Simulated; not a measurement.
# ThAs (rocksalt): response to moved atoms and strain

How does ThAs (rocksalt) push back when it is distorted? Each run changes the relaxed cell in one way.

Computed with an electronic-structure code (DFT LDA, scalar-relativistic, plane waves, PAW, unless a step's input says otherwise).

3 further runs of the same task are left out: 3 set aside as unsound or not needed.

### Step 1. The starting structure

Symmetry: Fm-3m, No. 225, cubic system. The conventional cell has a = 5.912 Å, b = 5.912 Å, c = 5.912 Å, α = 90.00°, β = 90.00°, γ = 90.00°. Th (site symmetry m-3m) has 6 As at 2.96 Å as nearest neighbours. As (site symmetry m-3m) has 6 Th at 2.96 Å as nearest neighbours.

Coordinates:

```
CELL_PARAMETERS angstrom
0.00000 2.95579 2.95579
2.95579 0.00000 2.95579
2.95579 2.95579 0.00000
ATOMIC_POSITIONS crystal
Th 0.50000 0.50000 0.50000
As 0.00000 0.00000 0.00000
```

An earlier run at LDA left this cell at 25.824 Å³/atom and 0.00 GPa (10×10×10 mesh).

The changes: atom 1 (Th) moved 0.08 Å along z; strain e4 = -0.01, atoms carried along.

### Step 2. Atom 1 (Th) moved 0.08 Å along z

input.yaml reads:

```yaml
crystal:
  lattice:
    - [0.0, 2.9557898769, 2.9557898769]
    - [2.9557898769, 0.0, 2.9557898769]
    - [2.9557898769, 2.9557898769, 0.0]
  atoms:
    - { symbol: Th, position: [0.5135327617, 0.5135327617, 0.4864672383] }
    - { symbol: As, position: [0.0, 0.0, 0.0] }
basis:
  ecutwfc: 420
  ecutrho_ratio: 4
kpoints:
  mp_grid: { grid: [10, 10, 10] }
hamiltonian:
  xc: lda
scf:
  occupations: { method: gaussian, width: 0.05 }
output:
  forces: true
  stress: true
  eigenvalues: true
```

The run is started by

```
dft run input.yaml --threads 4 --pin off --max-ram 4096MiB --backend cpu --events-out ev --progress --plain --runs-dir out
```

The program printed, shortened:

```text
Warning: RAYON_NUM_THREADS=4 ignored (pool sized by the plan → 4); use --threads N
[...]
Pseudopotentials: kind: paw
Pseudopotential: Th, paw, valence charge 12, recommended cutoff 420 eV (normal), Th.paw
Pseudopotential: As, paw, valence charge 15, recommended cutoff 420 eV (normal), As.paw
Functional definition: SPW92
[...]
Crystal: 2 atoms, lattice volume = 51.648 Å³
Basis set: ecut = 420 eV, 965 PW (Γ)
Bands: 18, of which v1, the nominal top of the filled ones, is band 14 counted from 1 (13 counted from 0)
Symmetry: 8 space group operations
Space group: I4mm (ITA 107), of the structure as read, at distance tolerance 3.7e-5 Å
k-points: 102 of 1000 (time reversal used)
[...]
SCF iter   1: F=—  HF=-17648.820255 eV  |F-HF|=—  |Δ(HF+E_count)|=         —  Δρ=4.10e-3  dr2=5.90e-3  ethr=1.77e-3  ⟨swp⟩=4.1  Hψ=7436  notcnv=0
[...]
SCF iter   6: F=-17648.817603 eV  HF=-17648.817603 eV  |F-HF|=2.72e-8  |Δ(HF+E_count)|=   4.33e-7  Δρ=1.11e-5  dr2=8.27e-8  ethr=3.70e-10  ⟨swp⟩=4.1  Hψ=8487  notcnv=0
[...]
SCF converged after 6 iterations
Free energy (F): -17648.817603 eV
[...]
E sigma→0 (E₀):  -17648.816589 eV
Entropy (-TS):   -0.002027 eV (-1.013 meV/atom)
Fermi energy:    14.144869 eV
[...]
--- Forces (eV/Å), atoms counted from 1 ---
  atom   1  Th     0.00000000    -0.00000000    -0.67268410
  atom   2  As     0.00000000     0.00000000     0.67269059
[...]
--- Stress (GPa, compression-positive) ---
       -0.026578       0.000000       0.000000
        0.000000      -0.026578       0.000000
        0.000000       0.000000       0.727888
  P = ⅓ Tr σ = 0.2249 GPa (2.249 kbar)
--- Band table (eV; the first three rows and the last of 102) ---
  k-point 0: bands = ["-25.7118", "-21.1421", "-21.1416", "-21.1202", "-21.1202", "-21.1200", "-3.3620", "-3.3529", "-3.3529", "2.3557", "12.5028", "12.5028", "12.5120", "14.2439", "14.2663", "14.2663", "15.2009", "15.4856"]
[...]
```

Wall time 2.2 s (4 threads of an x86-64 CPU, shared host); peak memory 0.57 GiB.

This gives: volume 25.824 Å³/atom, pressure 0.22 GPa, a metal on this mesh.

Forces on the atoms, as numbers:

| atom | x (eV/Å) | y (eV/Å) | z (eV/Å) |
| --- | --- | --- | --- |
| Th1 | 0.000 | 0.000 | -0.673 |
| As2 | 0.000 | 0.000 | 0.673 |

### Step 3. Strain e4 = -0.01, atoms carried along

input.yaml reads:

```yaml
crystal:
  lattice:
    - [0.0, 2.9410109275, 2.9410109275]
    - [2.9557898769, -0.0147789494, 2.9557898769]
    - [2.9557898769, 2.9557898769, -0.0147789494]
  atoms:
    - { symbol: Th, position: [0.5, 0.5, 0.5] }
    - { symbol: As, position: [0.0, 0.0, 0.0] }
basis:
  ecutwfc: 420
  ecutrho_ratio: 4
kpoints:
  mp_grid: { grid: [10, 10, 10] }
hamiltonian:
  xc: lda
scf:
  occupations: { method: gaussian, width: 0.05 }
output:
  forces: true
  stress: true
  eigenvalues: true
```

The run is started by

```
dft run input.yaml --threads 4 --pin off --max-ram 4096MiB --backend cpu --events-out ev --progress --plain --runs-dir out
```

The program printed, shortened:

```text
Warning: RAYON_NUM_THREADS=4 ignored (pool sized by the plan → 4); use --threads N
[...]
[... 4 set-up lines as earlier in the session ...]
[...]
Crystal: 2 atoms, lattice volume = 51.646 Å³
Basis set: ecut = 420 eV, 965 PW (Γ)
Bands: 18, of which v1, the nominal top of the filled ones, is band 14 counted from 1 (13 counted from 0)
[... 1 set-up line as earlier in the session ...]
Space group: Immm (ITA 71), of the structure as read, at distance tolerance 3.7e-5 Å
k-points: 171 of 1000
[...]
SCF iter   1: F=—  HF=-17648.846731 eV  |F-HF|=—  |Δ(HF+E_count)|=         —  Δρ=4.05e-3  dr2=5.91e-3  ethr=1.77e-3  ⟨swp⟩=4.1  Hψ=12446  notcnv=0
[...]
SCF iter   6: F=-17648.844026 eV  HF=-17648.844026 eV  |F-HF|=2.57e-8  |Δ(HF+E_count)|=   4.47e-7  Δρ=1.11e-5  dr2=8.44e-8  ethr=3.70e-10  ⟨swp⟩=4.2  Hψ=14206  notcnv=0
[...]
SCF converged after 6 iterations
Free energy (F): -17648.844026 eV
[...]
E sigma→0 (E₀):  -17648.843022 eV
Entropy (-TS):   -0.002007 eV (-1.003 meV/atom)
Fermi energy:    14.146556 eV
[...]
--- Forces (eV/Å), atoms counted from 1 ---
  atom   1  Th    -0.00000000     0.00000000     0.00000000
  atom   2  As    -0.00000000    -0.00000000     0.00000000
[...]
--- Stress (GPa, compression-positive) ---
       -0.008796       0.000000      -0.000000
        0.000000       0.002537       0.231764
       -0.000000       0.231764       0.002537
  P = ⅓ Tr σ = -0.0012 GPa (-0.012 kbar)
--- Band table (eV; the first three rows and the last of 171) ---
  k-point 0: bands = ["-25.7130", "-21.1382", "-21.1382", "-21.1167", "-21.1165", "-21.1164", "-3.3632", "-3.3544", "-3.3455", "2.3550", "12.5168", "12.5352", "12.5548", "14.1887", "14.2404", "14.2973", "15.2012", "15.4852"]
[...]
```

Wall time 2.2 s (4 threads of an x86-64 CPU, shared host); peak memory 0.59 GiB.

This gives: volume 25.823 Å³/atom, pressure 0.00 GPa, metallic.

### Step 4. The distortions side by side

| change | change of free energy (meV/atom) | largest force (eV/Å) | largest change of stress (GPa) |
| --- | --- | --- | --- |
| atom 1 (Th) moved 0.08 Å along z | 13.40 | 0.673 | 0.73 |
| strain e4 = -0.01, atoms carried along | 0.18 | 0.000 | 0.23 |

Moving atom 1 by 0.08 Å meets a restoring force of 0.673 eV/Å along the move, a force constant of about 8.4 eV/Å². The strain e4 = -0.01 changes that stress component by +0.23 GPa (compression positive), a ratio of 23 GPa; that is a secant over a finite strain with the atoms carried along, not the elastic constant. No change lowers the energy by more than 0.5 meV/atom; other distortions weren't tried. Spin–orbit coupling is left out, though the cell holds Th; in elements this heavy it can shift levels and gaps by tenths of an eV.
